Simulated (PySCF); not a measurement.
# C₆H₁₀F₂: a tour of settings, part 2 of 2

PySCF 2.14.0. Atoms count from 0. The steps go on from the part before.

### Step 6. Indirect couplings: PBE0/6-311G**

What the job is given:

```
{"job": {"kind": "j", "xc": "PBE0", "basis": "6-311G**", "scf": {"level_shift": 0.3}}, "charge": 0, "multiplicity": 1}
C     -2.756652     0.589074    -0.446777
C     -1.626412    -0.410290    -0.233502
C     -0.264052     0.233135    -0.474805
C      0.883839    -0.768163    -0.289029
C      2.199736    -0.121768    -0.566935
F      2.390234     0.195288    -1.864204
C      3.122660     0.169081     0.337337
F      4.283331     0.772531     0.040036
H     -2.659808     1.427471     0.239200
H     -2.736576     0.976455    -1.462895
H     -3.721155     0.116754    -0.278229
H     -1.669861    -0.798435     0.786773
H     -1.754918    -1.253330    -0.915590
H     -0.227445     0.631626    -1.490488
H     -0.127336     1.066728     0.217347
H      0.882299    -1.161873     0.726938
H      0.748858    -1.597588    -0.987536
H      3.024497    -0.060378     1.385941
```

Method: PBE0/6-311G** indirect spin-spin coupling, non-relativistic, gas phase.

Standard output:

```text
final grid: 144176 points
cycle   1  E = -433.8474956526  dE =  9.156e-01  |g| = 7.257e-01  |ddm| = 3.197e+00
cycle   2  E = -433.8840446069  dE = -3.655e-02  |g| = 6.926e-01  |ddm| = 9.554e-01
cycle   3  E = -433.9473291255  dE = -6.328e-02  |g| = 1.289e-01  |ddm| = 2.785e-01
cycle   4  E = -433.9506058544  dE = -3.277e-03  |g| = 1.906e-02  |ddm| = 1.339e-01
cycle   5  E = -433.9507067292  dE = -1.009e-04  |g| = 5.741e-03  |ddm| = 4.206e-02
cycle   6  E = -433.9507169689  dE = -1.024e-05  |g| = 2.035e-03  |ddm| = 9.955e-03
cycle   7  E = -433.9507184167  dE = -1.448e-06  |g| = 7.362e-04  |ddm| = 3.142e-03
cycle   8  E = -433.9507186459  dE = -2.292e-07  |g| = 2.652e-04  |ddm| = 1.286e-03
cycle   9  E = -433.9507186819  dE = -3.600e-08  |g| = 1.171e-04  |ddm| = 5.060e-04
cycle  10  E = -433.9507186890  dE = -7.149e-09  |g| = 4.097e-05  |ddm| = 2.238e-04
cycle  11  E = -433.9507186903  dE = -1.205e-09  |g| = 1.796e-05  |ddm| = 9.861e-05
cycle  12  E = -433.9507186905  dE = -2.266e-10  |g| = 6.260e-06  |ddm| = 4.409e-05
level shift removed, Fock matrix diagonalised once more
converged SCF energy = -433.9507186905

Indirect spin-spin couplings (Hz)
  i      j    bonds     total        FC       PSO       DSO        SD
  0 C    1 C    1     31.200    31.231    -0.204     0.173         -
  0 C    2 C    2     -0.408    -0.204    -0.218     0.014         -
  0 C    3 C    3      5.927     5.983    -0.007    -0.048         -
  0 C    4 C    4      0.376     0.373     0.031    -0.027         -
  0 C    6 C    5      0.247     0.250     0.024    -0.026         -
  0 C    7 F    6      0.215     0.210     0.147    -0.120    -0.022
  0 C    8 H    1    115.862   113.996     1.217     0.649         -
  0 C    9 H    1    116.201   114.346     1.206     0.650         -
  0 C   10 H    1    115.088   113.228     1.244     0.615         -
  0 C   11 H    2     -3.953    -3.909     0.162    -0.206         -
  0 C   12 H    2     -4.092    -4.046     0.157    -0.203         -
  0 C   13 H    3      2.539     2.546    -0.059     0.052         -
  0 C   14 H    3      2.176     2.190    -0.048     0.033         -
  0 C   15 H    4     -0.364    -0.324     0.155    -0.196         -
  0 C   16 H    4     -0.366    -0.327     0.149    -0.188         -
  1 C    2 C    1     31.513    31.795    -0.500     0.218         -
  1 C    3 C    2      0.137     0.317    -0.218     0.037         -
  1 C    4 C    3      5.494     5.499     0.022    -0.027         -
  1 C    5 F    4     -0.300    -0.273     0.117    -0.134    -0.009
  1 C    6 C    4      0.384     0.379     0.034    -0.029         -
  1 C    7 F    5      0.679     0.594     0.346    -0.164    -0.097
  1 C    8 H    2     -4.553    -4.556     0.184    -0.181         -
  1 C    9 H    2     -4.518    -4.523     0.185    -0.180         -
  1 C   10 H    2     -3.609    -3.582     0.172    -0.199         -
  1 C   11 H    1    117.115   115.285     0.935     0.894         -
  1 C   12 H    1    117.236   115.417     0.923     0.896         -
  1 C   13 H    2     -4.252    -4.230     0.048    -0.071         -
  1 C   14 H    2     -3.991    -3.964     0.055    -0.082         -
  1 C   15 H    3      2.107     2.107    -0.089     0.089         -
  1 C   16 H    3      2.121     2.115    -0.103     0.108         -
  2 C    3 C    1     30.836    30.922    -0.326     0.240         -
  2 C    4 C    2     -3.876    -3.767    -0.187     0.078         -
  2 C    5 F    3     -2.971    -2.112    -0.602     0.058    -0.315
  2 C    6 C    3      2.468     2.407     0.070    -0.009         -
  2 C    7 F    4      3.694     3.509     0.285    -0.172     0.072
  2 C    8 H    3      2.467     2.470    -0.063     0.061         -
  2 C    9 H    3      2.618     2.623    -0.071     0.065         -
  2 C   10 H    3     10.786    10.880     0.307    -0.401         -
  2 C   11 H    2     -4.043    -3.994     0.032    -0.081         -
  2 C   12 H    2     -4.133    -4.102     0.047    -0.078         -
  2 C   13 H    1    120.445   118.713     0.716     1.016         -
  2 C   14 H    1    119.748   117.993     0.755     1.000         -
  2 C   15 H    2     -4.312    -4.324     0.063    -0.050         -
  2 C   16 H    2     -4.792    -4.838     0.070    -0.024         -
  2 C   17 H    4     -1.644    -1.633     0.047    -0.058         -
  3 C    4 C    1     51.681    52.968    -1.600     0.312         -
  3 C    5 F    2     18.619    21.339    -3.479    -0.018     0.777
  3 C    6 C    2     11.991    11.984    -0.005     0.012         -
  3 C    7 F    3     -3.150    -0.625    -2.860    -0.311     0.646
  3 C    8 H    4     -0.346    -0.315     0.135    -0.166         -
  3 C    9 H    4     -0.341    -0.307     0.129    -0.163         -
  3 C   10 H    4      1.061     1.088     0.205    -0.233         -
  3 C   11 H    3      2.092     2.072    -0.100     0.120         -
  3 C   12 H    3      2.550     2.533    -0.115     0.131         -
  3 C   13 H    2     -4.207    -4.213     0.006     0.000         -
  3 C   14 H    2     -3.826    -3.819     0.004    -0.011         -
  3 C   15 H    1    119.263   117.428     0.808     1.026         -
  3 C   16 H    1    121.767   119.972     0.759     1.037         -
  3 C   17 H    3      1.537     1.535    -0.066     0.068         -
  4 C    5 F    1   -313.038  -312.137    -3.648     1.010     1.737
  4 C    6 C    1    108.547   116.016    -7.810     0.340         -
  4 C    7 F    2      2.399    13.746   -24.667    -0.128    13.449
  4 C   11 H    4     -0.205    -0.197     0.095    -0.102         -
  4 C   12 H    4     -0.242    -0.248     0.113    -0.107         -
  4 C   13 H    3      2.291     2.291    -0.219     0.220         -
  4 C   14 H    3      1.886     1.835    -0.215     0.266         -
  4 C   15 H    2      0.079     0.254    -0.307     0.133         -
  4 C   16 H    2    -10.932   -10.897    -0.170     0.135         -
  4 C   17 H    2     22.034    23.042    -0.778    -0.230         -
  5 F    6 C    2     11.668    20.894   -20.899    -0.126    11.799
  5 F    7 F    3      1.949    -1.513   -31.003    -0.108    34.573
  5 F   10 H    6     -0.161    -0.077     0.549    -0.622    -0.010
  5 F   11 H    5      0.977     1.105     0.730    -0.851    -0.007
  5 F   13 H    4      0.892     0.748    -0.870     1.183    -0.169
  5 F   14 H    4      0.181     0.065     1.041    -0.381    -0.544
  5 F   15 H    3     27.204    29.573    -0.405    -1.929    -0.035
  5 F   16 H    3      5.052     4.474     0.790     0.151    -0.364
  5 F   17 H    3      9.079    15.523    -4.583    -2.288     0.428
  6 C    7 F    1   -310.619  -311.913     0.418     0.805     0.070
  6 C   13 H    4     -0.279    -0.277     0.166    -0.168         -
  6 C   14 H    4     -0.226    -0.256    -0.117     0.148         -
  6 C   15 H    3      2.930     3.003    -0.298     0.225         -
  6 C   16 H    3      6.065     6.083     0.285    -0.303         -
  6 C   17 H    1    181.858   180.976    -0.281     1.163         -
  7 F   10 H    7      0.201     0.262     0.495    -0.559     0.004
  7 F   11 H    6     -0.185    -0.060     0.492    -0.570    -0.047
  7 F   13 H    5     -0.348    -0.309     0.741    -0.671    -0.108
  7 F   14 H    5      0.489    -0.027     0.313    -0.339     0.542
  7 F   15 H    4     -1.544     0.666    -1.156    -1.039    -0.015
  7 F   16 H    4      6.782     7.354     0.835    -1.260    -0.148
  7 F   17 H    2     66.471    62.299     8.489    -1.602    -2.715
  8 H    9 H    2    -12.182   -11.988     2.403    -2.596         -
  8 H   10 H    2    -12.717   -12.496     2.489    -2.711         -
  8 H   11 H    3      3.349     3.460     0.384    -0.495         -
  8 H   12 H    3     11.713    12.189     2.376    -2.851         -
  8 H   13 H    4     -0.337    -0.254     0.293    -0.376         -
  9 H   10 H    2    -12.740   -12.518     2.485    -2.707         -
  9 H   11 H    3     11.650    12.125     2.377    -2.852         -
  9 H   12 H    3      3.266     3.376     0.386    -0.496         -
  9 H   14 H    4     -0.349    -0.250     0.333    -0.432         -
 10 H   11 H    3      2.924     3.047     0.374    -0.497         -
 10 H   12 H    3      3.079     3.198     0.353    -0.473         -
 10 H   13 H    4     -0.449    -0.222     1.194    -1.422         -
 10 H   14 H    4     -0.510    -0.272     1.211    -1.449         -
 10 H   15 H    5     -0.214    -0.113     0.664    -0.765         -
 10 H   16 H    5     -0.234    -0.138     0.649    -0.745         -
 11 H   12 H    2    -11.702   -11.609     1.980    -2.072         -
 11 H   13 H    3     10.561    11.001     2.226    -2.666         -
 11 H   14 H    3      3.447     3.493     0.167    -0.213         -
 11 H   16 H    4     -0.291    -0.237     0.238    -0.292         -
 12 H   13 H    3      3.131     3.166     0.177    -0.212         -
 12 H   14 H    3     10.408    10.857     2.241    -2.690         -
 12 H   15 H    4     -0.299    -0.241     0.231    -0.288         -
 13 H   14 H    2    -11.908   -11.899     1.684    -1.693         -
 13 H   15 H    3     10.956    11.355     2.170    -2.569         -
 13 H   16 H    3      3.335     3.310     0.049    -0.024         -
 14 H   15 H    3      3.267     3.268     0.095    -0.096         -
 14 H   16 H    3     10.133    10.527     2.187    -2.580         -
 14 H   17 H    5      0.196     0.107    -0.367     0.456         -
 15 H   16 H    2    -12.707   -12.667     1.818    -1.858         -
 15 H   17 H    4      0.382     0.036    -1.399     1.745         -
 16 H   17 H    4     -1.931    -1.754     0.996    -1.173         -
```

Run time: 2.3 min. Hardware: 1 thread, shared host.

The basis is not made for couplings: without tight functions at the nuclei these values are rough.

Key values: J(C4,F5) -313.0 Hz, J(C6,F7) -310.6 Hz, J(C6,H17) 181.9 Hz (means over like pairs).

### Step 7. Side by side: spin-spin couplings

Couplings (Hz), each a mean over the pairs like the one named, with basis size and wall time:

```
           run   C6–F7   C4–F5  C6–H17  C3–H15  C2–H13  C1–H11  C0–H8  functions     time
B97-2/pcSseg-1  -224.2  -218.8   184.2   140.0   137.1   135.6  131.0        186  1.8 min
 PBE0/6-311G**  -310.6  -313.0   181.9   120.5   120.1   117.2  115.7        204  2.3 min
```

### Step 8. Results

This closing draws on all 2 parts.

| quantity | value |
| --- | --- |
| largest coupling of the table (B97-2/pcSseg-1) | 1J(C,F) C6–F7, -224.2 Hz |
| range of J(C6,F7), mean over like pairs | -310.6 to -224.2 Hz |
| property runs in this session | 5, of which 2 failed and 1 gave unsound results |

Single values in the summary come from the first run of each kind that ended normally (B97-2/pcSseg-1), which need not be the best level. In the run at B97-2/pcSseg-1, the largest coupling of the table is C6–F7, -224.2 Hz, of which the Fermi-contact term gives -226.6 Hz. Couplings across rotatable bonds belong to this one conformer; where others are populated, the observed values are averages, and the simulated multiplets take (2 J gauche + J anti)/3 across rotating chain bonds. Density functionals describe couplings to fluorine poorly, F–F couplings above all, so those rows are rough. The coupling C6–F7, as a mean over pairs of its kind, runs from -310.6 Hz (PBE0/6-311G**) to -224.2 Hz (B97-2/pcSseg-1). Couplings from bases without tight functions are rough.
